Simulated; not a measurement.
# Yb6Ir: one candidate of a structure search

The task: take a trial cell of Yb6Ir to zero force and stress.

Computed with an electronic-structure code (DFT PBE, scalar-relativistic, plane waves, PAW, unless a step's input says otherwise).

### Step 1. The starting structure

Symmetry: Fm-3m, No. 225, cubic system. Conventional cell: a = 8.769 Å, b = 8.769 Å, c = 8.769 Å, α = 90.00°, β = 90.00°, γ = 90.00°. Yb (site symmetry 4mm) has 1 Ir at 2.48 Å and 4 Yb at 2.69 Å as nearest neighbours. Around Ir (site symmetry m-3m) lie 6 Yb at 2.48 Å.

As a file:

```xyz
7
Lattice="0.0000 4.3843 4.3843 4.3843 0.0000 4.3843 4.3843 4.3843 0.0000" Properties=species:S:1:pos:R:3 pbc="T T T"
Yb    6.2878    4.3843    4.3843
Yb    2.4808    4.3843    4.3843
Yb    4.3843    6.2878    4.3843
Yb    4.3843    2.4808    4.3843
Yb    4.3843    4.3843    6.2878
Yb    4.3843    4.3843    2.4808
Ir    0.0000    0.0000    0.0000
```

A structure generator made this guess: random cell by space group and Wyckoff sites (Fm-3m, No. 225). The dimensions are guesses.

### Step 2. Probe: one point on a coarse mesh

input.yaml reads:

```yaml
crystal:
  lattice:
    - [0.0, 4.38429025, 4.38429025]
    - [4.38429025, 0.0, 4.38429025]
    - [4.38429025, 4.38429025, 0.0]
  atoms:
    - { symbol: Yb, position: [0.28292124, 0.71707876, 0.71707876] }
    - { symbol: Yb, position: [0.71707876, 0.28292124, 0.28292124] }
    - { symbol: Yb, position: [0.71707876, 0.28292124, 0.71707876] }
    - { symbol: Yb, position: [0.28292124, 0.71707876, 0.28292124] }
    - { symbol: Yb, position: [0.71707876, 0.71707876, 0.28292124] }
    - { symbol: Yb, position: [0.28292124, 0.28292124, 0.71707876] }
    - { symbol: Ir, position: [0.0, 0.0, 0.0] }
basis:
  ecutwfc: 420
kpoints:
  mp_grid: { grid: [4, 4, 4] }
hamiltonian:
  xc: pbe
scf:
  occupations: { method: gaussian, width: 0.1 }
  lower_state_search: "off"
output:
  forces: true
  stress: true
  eigenvalues: true
```

Started as:

```
$ dft run input.yaml --threads 1 --pin off --max-ram 2560MiB --backend cpu --events-out ev --progress --plain --runs-dir out
```

Output, cut to the lines that bear on the results:

```text
Warning: RAYON_NUM_THREADS=1 ignored (pool sized by the plan → 1); use --threads N
[...]
Pseudopotentials: kind: paw
Pseudopotential: Yb, paw, valence charge 24, recommended cutoff 420 eV (normal), Yb.paw
Pseudopotential: Ir, paw, valence charge 17, recommended cutoff 420 eV (normal), Ir.paw
Functional definition: PBE
[...]
Crystal: 7 atoms, lattice volume = 168.550 Å³
Basis set: ecut = 420 eV, 3287 PW (Γ), exchange–correlation on 90×90×90 points (8 copies of the dense FFT grid, shifted against one another)
Bands: 97, of which v1, the nominal top of the filled ones, is band 81 counted from 1 (80 counted from 0)
Symmetry: 48 space group operations
Space group: Fm-3m (ITA 225), of the structure as read, at distance tolerance 5.5e-5 Å
k-points: 8 of 64
[...]
SCF iter   1: F=—  HF=-94695.716120 eV  |F-HF|=—  |Δ(HF+E_count)|=         —  Δρ=1.41e-2  dr2=5.17e-1  ethr=1.77e-3  ⟨swp⟩=7.1  Hψ=3406  notcnv=0  defer=1
[...]
SCF iter  10: F=-94695.605136 eV  HF=-94695.605136 eV  |F-HF|=1.61e-8  |Δ(HF+E_count)|=   8.76e-8  Δρ=3.24e-6  dr2=2.43e-8  ethr=6.21e-11  ⟨swp⟩=20.1  Hψ=6261  notcnv=0
[...]
SCF converged after 10 iterations
Free energy (F): -94695.605136 eV
[...]
E sigma→0 (E₀):  -94695.592227 eV
Entropy (-TS):   -0.025818 eV (-3.688 meV/atom)
Fermi energy:    15.752462 eV
[...]
--- Forces (eV/Å), atoms counted from 1 ---
  atom   1  Yb     2.40615143    -0.00000000    -0.00000000
  atom   2  Yb    -2.40615143    -0.00000000    -0.00000000
  atom   3  Yb    -0.00000000     2.40615143    -0.00000000
  atom   4  Yb     0.00000000    -2.40615143    -0.00000000
  atom   5  Yb     0.00000000    -0.00000000     2.40615143
  atom   6  Yb     0.00000000    -0.00000000    -2.40615143
  atom   7  Ir     0.00000000    -0.00000000     0.00000000
[...]
--- Stress (GPa, compression-positive) ---
       25.839702       0.000000       0.000000
        0.000000      25.839702      -0.000000
        0.000000      -0.000000      25.839702
  P = ⅓ Tr σ = 25.8397 GPa (258.397 kbar)
--- Band table (eV; the first three rows and the last of 8) ---
[...]
```

Run time: 14 s. Hardware: 1 thread of Arm Neoverse V2, shared host; peak memory 0.5 GiB.

The probe gives pressure 25.8 GPa, largest force 2.41 eV/Å, gap on this mesh none (metal). A cheap, loose relaxation comes first.

### Step 3. Coarse relaxation

Changes to input.yaml since step 2:

```diff
@@ -26 +26,6 @@
   eigenvalues: true
+relax:
+  adjacent_minimum: "off"
+  f_tol: 0.04
+  max_steps: 70
+  cell: { stress_tol: 0.4 }
```

Started as:

```
$ dft run input.yaml --threads 1 --pin off --max-ram 2560MiB --backend cpu --events-out ev --progress --plain --runs-dir out
```

Output:

```text
Warning: RAYON_NUM_THREADS=1 ignored (pool sized by the plan → 1); use --threads N
Engine: dft, aarch64-unknown-linux-gnu
[... 4 set-up lines as earlier in the session ...]
  parameter kappa = 0.804
  parameter beta = 0.06672455060314922
  exchange = pbe_x(kappa = kappa, mu = beta*pi^2/3)
  correlation = pbe_c(beta = beta)
Crystal: 7 atoms, lattice volume = 168.550 Å³
Basis set: ecut = 420 eV, 3287 PW (Γ), exchange–correlation on 90×90×90 points (8 copies of the dense FFT grid, shifted against one another)
Bands: 97, of which v1, the nominal top of the filled ones, is band 81 counted from 1 (80 counted from 0)
[... 2 set-up lines as earlier in the session ...]
k-points: 8 of 64
Non-local potential: Yb, projectors of the file, l = 0: 3, l = 1: 2, l = 2: 2, l = 3: 3
Non-local potential: Ir, projectors of the file, l = 0: 3, l = 1: 2, l = 2: 2, l = 3: 1
PAW form: soft (Blöchl's): semilocal exchange-correlation on the pseudo side does not see the compensation charge
PAW one-centre angular grid: Yb, 590 points (default); XC on 64 Gauss nodes
PAW one-centre angular grid: Ir, 590 points (default); XC on 64 Gauss nodes
Initial density: superposition of atomic densities (neutral atoms: chi_scale 0, normalization atom), corrected by the library's trained network
Initial wavefunctions: pseudopotential atomic-orbital guess
Functional: x = pbe(κ = 0.804, μ = 0.2195149727645171), c = pbe(β = 0.06672455060314922)
SCF iter   1: F=—  HF=-94695.716117 eV  |F-HF|=—  |Δ(HF+E_count)|=         —  Δρ=1.41e-2  dr2=5.17e-1  ethr=1.77e-3  ⟨swp⟩=7.1  Hψ=3406  notcnv=0  defer=1
preconditioner: auto → LDOS  [insulator: Δε(μ)=0.160 eV  Ē_g=9.424 eV  σ=0.100 eV  W_gap=0.72  n_scr=58 (ndim 8)  ℏωp=34.0 eV  f_vac=0.051  D(μ)=4.86/eV (n_scr^D=26)  ε∞_Penn≈14.0  β→1.0]
SCF iter   2: F=—  HF=-94696.785688 eV  |F-HF|=—  |Δ(HF+E_count)|=    1.07e0  Δρ=8.87e-2  dr2=1.01e1  ethr=3.21e-4  ⟨swp⟩=4.2  Hψ=2438  notcnv=0  defer=73  recentre
SCF iter   3: F=—  HF=-94695.647612 eV  |F-HF|=—  |Δ(HF+E_count)|=    1.14e0  Δρ=9.68e-3  dr2=2.17e-1  ethr=3.21e-4  ⟨swp⟩=4.1  Hψ=2106  notcnv=0  defer=61
SCF iter   4: F=—  HF=-94695.608226 eV  |F-HF|=—  |Δ(HF+E_count)|=   3.94e-2  Δρ=2.26e-3  dr2=1.91e-2  ethr=1.35e-4  ⟨swp⟩=2.0  Hψ=1499  notcnv=0  defer=76
SCF iter   5: F=—  HF=-94695.604925 eV  |F-HF|=—  |Δ(HF+E_count)|=   3.30e-3  Δρ=7.33e-4  dr2=7.62e-4  ethr=1.18e-5  ⟨swp⟩=2.1  Hψ=1408  notcnv=0  defer=76
SCF iter   6: F=—  HF=-94695.605052 eV  |F-HF|=—  |Δ(HF+E_count)|=   1.26e-4  Δρ=6.40e-4  dr2=6.10e-4  ethr=4.73e-7  ⟨swp⟩=3.2  Hψ=1661  notcnv=0  defer=76
SCF iter   7: F=—  HF=-94695.604960 eV  |F-HF|=—  |Δ(HF+E_count)|=   9.11e-5  Δρ=1.32e-4  dr2=2.66e-5  ethr=3.79e-7  ⟨swp⟩=2.1  Hψ=1082  notcnv=0  defer=76
SCF iter   8: F=—  HF=-94695.605136 eV  |F-HF|=—  |Δ(HF+E_count)|=   1.75e-4  Δρ=3.02e-5  dr2=1.27e-6  ethr=1.65e-8  ⟨swp⟩=2.9  Hψ=1531  notcnv=0  defer=76
SCF iter   9: F=—  HF=-94695.605136 eV  |F-HF|=—  |Δ(HF+E_count)|=   5.08e-7  Δρ=1.61e-5  dr2=4.95e-7  ethr=7.90e-10  ⟨swp⟩=3.5  Hψ=1656  notcnv=0  defer=76
SCF iter  10: F=-94695.605136 eV  HF=-94695.605136 eV  |F-HF|=1.68e-8  |Δ(HF+E_count)|=   1.04e-7  Δρ=3.28e-6  dr2=2.63e-8  ethr=6.21e-11  ⟨swp⟩=16.9  Hψ=6706  notcnv=0
SCF 1 converged in 10 iterations: F = -94695.605136 eV  dr2 = 2.63e-8
relax step   1: F+E_penalty+E_count = -94695.60513593 eV  Δ(F+E_penalty+E_count) = +0.000e0 eV  max|allowed force component| = 2.406e0 eV/Å  Δτ_max = 0.0000 Å  P = +25.840 GPa  Ω = 168.550 Å³  (10 SCF iters, dr2 threshold 1.00e-7 eV, accepted)
[... from here on, the SCF cycles and remarks between the steps are left out ...]
relax step   2: F+E_penalty+E_count = -94699.77403946 eV  Δ(F+E_penalty+E_count) = -4.169e0 eV  max|allowed force component| = 9.084e-1 eV/Å  Δτ_max = 0.0835 Å  P = +16.535 GPa  Ω = 194.465 Å³  energy of the carried Pulay correction = -7.966e-3 eV  (12 SCF iters, dr2 threshold 7.00e-7 eV, accepted)
relax step   3: F+E_penalty+E_count = -94702.15903825 eV  Δ(F+E_penalty+E_count) = -2.385e0 eV  max|allowed force component| = 9.068e-1 eV/Å  Δτ_max = 0.0319 Å  P = +8.796 GPa  Ω = 222.911 Å³  energy of the carried Pulay correction = -1.551e-2 eV  (13 SCF iters, dr2 threshold 7.00e-7 eV, accepted)
relax step   4: F+E_penalty+E_count = -94703.54824614 eV  Δ(F+E_penalty+E_count) = -1.389e0 eV  max|allowed force component| = 9.254e-2 eV/Å  Δτ_max = 0.0729 Å  P = +3.380 GPa  Ω = 253.880 Å³  energy of the carried Pulay correction = -2.259e-2 eV  (13 SCF iters, dr2 threshold 7.00e-7 eV, accepted)
relax step   5: F+E_penalty+E_count = -94703.73008007 eV  Δ(F+E_penalty+E_count) = -1.818e-1 eV  max|allowed force component| = 7.552e-2 eV/Å  Δτ_max = 0.0253 Å  P = -0.809 GPa  Ω = 274.713 Å³  energy of the carried Pulay correction = -2.681e-2 eV  (13 SCF iters, dr2 threshold 7.00e-7 eV, accepted)
relax step   6: F+E_penalty+E_count = -94703.66776770 eV  Δ(F+E_penalty+E_count) = +6.231e-2 eV  max|allowed force component| = 5.887e-1 eV/Å  Δτ_max = 0.0353 Å  P = +0.983 GPa  Ω = 270.818 Å³  energy of the carried Pulay correction = -2.605e-2 eV  (11 SCF iters, dr2 threshold 7.00e-7 eV, rejected (line search))
relax step   7: F+E_penalty+E_count = -94703.73922537 eV  Δ(F+E_penalty+E_count) = -9.145e-3 eV  max|allowed force component| = 1.068e-2 eV/Å  Δτ_max = 0.0006 Å  P = -0.086 GPa  Ω = 271.708 Å³  energy of the carried Pulay correction = -2.623e-2 eV  (14 SCF iters, accepted)
relax step   8: F+E_penalty+E_count = -94704.13696932 eV  Δ(F+E_penalty+E_count) = -3.977e-1 eV  max|allowed force component| = 5.046e-3 eV/Å  Δτ_max = 0.0000 Å  P = +2.871 GPa  Ω = 271.708 Å³  stress off target by 2.87e0 GPa  SCF on the basis re-selected at this cell (its energy is not comparable with the rows above)  (17 SCF iters)
relax step   9: F+E_penalty+E_count = -94704.32702729 eV  Δ(F+E_penalty+E_count) = -1.901e-1 eV  max|allowed force component| = 5.616e-3 eV/Å  Δτ_max = 0.0168 Å  P = +1.697 GPa  Ω = 285.425 Å³  energy of the carried Pulay correction = -3.587e-3 eV  (12 SCF iters, dr2 threshold 7.00e-7 eV, accepted)
relax step  10: F+E_penalty+E_count = -94704.44693387 eV  Δ(F+E_penalty+E_count) = -1.199e-1 eV  max|allowed force component| = 1.424e-1 eV/Å  Δτ_max = 0.0450 Å  P = +0.193 GPa  Ω = 313.221 Å³  energy of the carried Pulay correction = -1.052e-2 eV  (12 SCF iters, dr2 threshold 7.00e-7 eV, accepted)
relax step  11: F+E_penalty+E_count = -94704.45299946 eV  Δ(F+E_penalty+E_count) = -6.066e-3 eV  max|allowed force component| = 2.215e-2 eV/Å  Δτ_max = 0.0102 Å  P = +0.024 GPa  Ω = 312.943 Å³  energy of the carried Pulay correction = -1.045e-2 eV  (11 SCF iters, dr2 threshold 7.00e-7 eV, accepted)
relax step  12: F+E_penalty+E_count = -94704.46504057 eV  Δ(F+E_penalty+E_count) = -1.204e-2 eV  max|allowed force component| = 2.209e-2 eV/Å  Δτ_max = 0.0000 Å  P = +0.035 GPa  Ω = 312.943 Å³  stress off target by 3.49e-2 GPa  SCF on the basis re-selected at this cell (its energy is not comparable with the rows above)  (11 SCF iters)
basis re-selected at this cell: Δ(F+E_penalty+E_count) = -1.204e-2 eV, ΔP = +0.011 GPa vs the last step (what re-selecting the basis moved, of the pressure what is left beyond the Pulay correction that the steps carried, after the strain that the cell walked since its last selection, with what the two solves' SCF thresholds leave and, on support functions, any second-order correction that the steps lacked; it is no measure of the basis error at this ecutwfc). The dense FFT grid was sized anew with the basis: this SCF ran on 54×54×54 points, the steps before it on 50×50×50, so part of this shift can come from that change (see relax.cell in the input reference). This SCF's stress stands 3.49e-2 GPa from its target on what of the cell is left free (relax.cell.stress_tol is 4.00e-1 GPa) and its largest allowed force component is 2.21e-2 eV/Å (relax.f_tol is 4.00e-2 eV/Å): within both
SCF converged after 11 iterations
Free energy (F): -94704.465041 eV
Harris-Foulkes:  -94704.465041 eV  (|F-HF|=5.82e-11)
Internal energy: -94704.378971 eV  (E = F + TS)
E sigma→0 (E₀):  -94704.422006 eV
Entropy (-TS):   -0.086069 eV (-12.296 meV/atom)
Fermi energy:    7.606312 eV
--- Per-component energies (eV) ---
  E_band       = -793.506066
  E_kinetic    = 2739.269231
  E_local      = -47053.955740  (includes V_loc(G=0)·N_el)
  E_nonlocal   = 3394.178828
  E_hartree    = 20591.742178
  E_xc         = -1240.045402
  E_vxc        = -1509.735568  (∫ρ·V_xc dr)
  E_paw        = -53356.817519  (= ΣΔE_a)
  E_vpaw       = 453.253853  (= ΣTr[D̂ρ^β])
  E_aug_tail   = 0.000076  (compensation charges beyond the density's cutoff)
  E_ewald      = -19778.750623
  E_smearing   = -0.086069  (= −TS)
  E_closure    = 0.000000  (closes the sum)
  Σ components = -94704.465041   (vs F -94704.465041, Δ=0.00e0)
--- Forces (eV/Å), atoms counted from 1 ---
  atom   1  Yb    -0.02209028    -0.00000000     0.00000000
  atom   2  Yb     0.02209028    -0.00000000    -0.00000000
  atom   3  Yb    -0.00000000    -0.02209028    -0.00000000
  atom   4  Yb     0.00000000     0.02209028     0.00000000
  atom   5  Yb    -0.00000000    -0.00000000    -0.02209028
  atom   6  Yb     0.00000000     0.00000000     0.02209028
  atom   7  Ir    -0.00000000    -0.00000000    -0.00000000
  max |Σ_I F_I| component: 2.31e-17 eV/Å
--- Stress (GPa, compression-positive) ---
        0.034946      -0.000000      -0.000000
       -0.000000       0.034946      -0.000000
       -0.000000      -0.000000       0.034946
  P = ⅓ Tr σ = 0.0349 GPa (0.349 kbar)
--- Band table (eV; the first three rows and the last of 8) ---
  k-point 0: bands = ["-83.5933", "-43.9426", "-43.9380", "-43.9380", "-43.9380", "-43.9315", "-43.9315", "-40.5465", "-40.5465", "-40.5465", "-16.4815", "-16.4368", "-16.4368", "-16.4368", "-16.4284", "-16.4284", "-16.4284", "-16.3468", "-16.3468", "-16.3468", "-16.2880", "-16.2880", "-16.2880", "-16.2545", "-16.2545", "-16.2411", "-16.2411", "-16.2411", "2.7428", "4.9965", "4.9965", "4.9965", "5.1669", "5.1669", "6.0420", "6.3463", "6.3463", "6.3463", "7.1946", "7.2944", "7.2944", "7.2944", "7.3181", "7.3211", "7.3211", "7.3211", "7.3364", "7.3364", "7.3364", "7.3368", "7.3368", "7.3475", "7.3475", "7.3475", "7.3645", "7.3645", "7.3645", "7.3824", "7.3824", "7.3824", "7.3829", "7.3829", "7.3829", "7.3932", "7.3932", "7.3932", "7.4001", "7.4001", "7.4001", "7.4125", "7.4125", "7.4318", "7.4318", "7.4318", "7.4379", "7.4400", "7.4400", "7.4404", "7.4404", "7.4404", "7.5747", "7.5851", "7.9395", "7.9395", "8.6226", "8.6226", "8.6226", "9.5553", "9.5553", "9.5553", "10.1935", "10.1935", "10.1935", "10.3206", "10.3206", "10.3206", "11.1178"]
[... 3 lines left out ...]
--- Relaxed structure (10 steps of the walk, 9 accepted, 2 SCFs on fresh bases) ---
  F+E_penalty+E_count = -94704.46504057 eV   max|allowed force component| = 2.209e-2 eV/Å   (the final SCF, on the basis selected at the relaxed cell)
  cell:  # Å, volume = 312.9429 Å³
    - [-7.197212756715527e-33, 5.388629876225641, 5.388629876225641]
    - [5.388629876225641, -3.261038340802673e-33, 5.388629876225641]
    - [5.388629876225641, 5.388629876225641, 2.9298389189149636e-34]
  atoms:
    - { symbol: Yb, position: [0.25262500643207464, 0.7473749935679254, 0.7473749935679255] }
    - { symbol: Yb, position: [0.7473749935679255, 0.2526250064320746, 0.25262500643207453] }
    - { symbol: Yb, position: [0.7473749935679254, 0.25262500643207464, 0.7473749935679255] }
    - { symbol: Yb, position: [0.2526250064320746, 0.7473749935679255, 0.25262500643207453] }
    - { symbol: Yb, position: [0.7473749935679254, 0.7473749935679254, 0.25262500643207464] }
    - { symbol: Yb, position: [0.2526250064320746, 0.2526250064320746, 0.7473749935679255] }
    - { symbol: Ir, position: [2.230931781048408e-18, 1.5526437336037575e-18, -1.4961197296500407e-18] }
```

Wall time 3.6 min (1 thread of Arm Neoverse V2, shared host); peak memory 0.65 GiB.

Relaxation path:

```
step  E - E(step 1) (eV/cell)  largest force component (eV/Å)  pressure (GPa)  volume (Å³)
   1                   0.0000                          2.4061           25.84       168.55
   2                  -4.1689                          0.9084           16.53       194.47
   3                  -6.5539                          0.9068            8.80       222.91
   4                  -7.9431                          0.0925            3.38       253.88
   5                  -8.1249                          0.0755           -0.81       274.71
   6                  -8.0626                          0.5887            0.98       270.82
   7                  -8.1341                          0.0107           -0.09       271.71
   8                  -8.5318                          0.0050            2.87       271.71
   9                  -8.7219                          0.0056            1.70       285.43
  10                  -8.8418                          0.1424            0.19       313.22
  11                  -8.8479                          0.0222            0.02       312.94
  12                  -8.8599                          0.0221            0.03       312.94
```

Step 1 is the start. Steps 8, 12 each repeat the geometry before them on a plane-wave basis chosen anew, so the energy can jump there without any move. Step 6 was tried and not accepted.

Lengths and angles in the start's conventional setting:

|  | before | after | change |
| --- | --- | --- | --- |
| a (Å) | 8.769 | 10.777 | +22.9 % |
| b (Å) | 8.769 | 10.777 | +22.9 % |
| c (Å) | 8.769 | 10.777 | +22.9 % |
| volume (Å³/atom) | 24.08 | 44.71 | +85.7 % |
| shortest distance (Å) | 2.481 | 2.723 | +9.7 % |
| space group (0.01 Å) | Fm-3m | Fm-3m | same |

The run keeps the 48 symmetry operations of the start, so it could not have lowered the symmetry.

### Step 4. Spin check on a coarse mesh

input.yaml reads:

```yaml
crystal:
  lattice:
    - [0.0, 5.3886298762, 5.3886298762]
    - [5.3886298762, 0.0, 5.3886298762]
    - [5.3886298762, 5.3886298762, 0.0]
  atoms:
    - { symbol: Yb, position: [0.2526250064, 0.7473749936, 0.7473749936], spin: 1.0 }
    - { symbol: Yb, position: [0.7473749936, 0.2526250064, 0.2526250064], spin: 1.0 }
    - { symbol: Yb, position: [0.7473749936, 0.2526250064, 0.7473749936], spin: 1.0 }
    - { symbol: Yb, position: [0.2526250064, 0.7473749936, 0.2526250064], spin: 1.0 }
    - { symbol: Yb, position: [0.7473749936, 0.7473749936, 0.2526250064], spin: 1.0 }
    - { symbol: Yb, position: [0.2526250064, 0.2526250064, 0.7473749936], spin: 1.0 }
    - { symbol: Ir, position: [0.0, 0.0, 0.0], spin: 1.0 }
basis:
  ecutwfc: 420
kpoints:
  mp_grid: { grid: [4, 4, 4] }
hamiltonian:
  xc: pbe
scf:
  occupations: { method: gaussian, width: 0.1 }
  lower_state_search: "off"
output:
  forces: true
  stress: true
  eigenvalues: true
  populations: true
magnetization:
  spin_polarized: true
```

Started as:

```
$ dft run input.yaml --threads 1 --pin off --max-ram 2560MiB --backend cpu --events-out ev --progress --plain --runs-dir out
```

Output, cut to the lines that bear on the results:

```text
[...]
SCF converged after 30 iterations
Magnetization: -0.0002 μB (80.4999 up, 80.5001 down)
Absolute magnetization: 0.0003 μB (∫|ρ↑−ρ↓|, with the PAW one-centre terms)
Spin contamination: 0.0000 ħ² per cell (⟨S²⟩ above its minimum at these occupations)
[...]
Free energy (F): -94704.465041 eV
[...]
E sigma→0 (E₀):  -94704.422002 eV
Entropy (-TS):   -0.086076 eV (-12.297 meV/atom)
Fermi energy:    7.606318 eV
[...]
--- Forces (eV/Å), atoms counted from 1 ---
  atom   1  Yb    -0.02210581     0.00000000    -0.00000000
  atom   2  Yb     0.02210581    -0.00000000     0.00000000
  atom   3  Yb    -0.00000000    -0.02210581     0.00000000
  atom   4  Yb     0.00000000     0.02210581    -0.00000000
  atom   5  Yb    -0.00000000     0.00000000    -0.02210581
  atom   6  Yb    -0.00000000    -0.00000000     0.02210581
  atom   7  Ir     0.00000000    -0.00000000     0.00000000
[...]
--- Stress (GPa, compression-positive) ---
        0.034896      -0.000000       0.000000
        0.000000       0.034896      -0.000000
        0.000000      -0.000000       0.034896
  P = ⅓ Tr σ = 0.0349 GPa (0.349 kbar)
--- Band table (eV; the first three rows and the last of 16) ---
[...]
--- Löwdin populations: 7 sites ---
  site symbol       q [e]    m [muB]
     0     Yb     23.9547    -0.0000
     1     Yb     23.9547    -0.0000
     2     Yb     23.9547    -0.0000
     3     Yb     23.9547    -0.0000
     4     Yb     23.9547    -0.0000
     5     Yb     23.9547    -0.0000
     6     Ir     16.9517    -0.0000
  spilling = 0.001987 (of n_electrons = 161.000000)
```

Run time: 85 s. Hardware: 1 thread of Arm Neoverse V2, shared host; peak memory 0.9 GiB.

Site by site:

```tsv
atom	Löwdin electrons
Yb1	23.95
Yb2	23.95
Yb3	23.95
Yb4	23.95
Yb5	23.95
Yb6	23.95
Ir7	16.95
```

The Löwdin counts miss 0.32 of the 161 electrons, which the atomic orbitals do not span, so they are no charges.

The same cell is solved with trial moments on Ir and Yb. The largest site moment that stays is 0.00 μB and the cell's total 0.00 μB. The workflow keeps spin only above 0.25 μB on a site, so the next run goes without spin.

(Continued in part 2 of 2.)
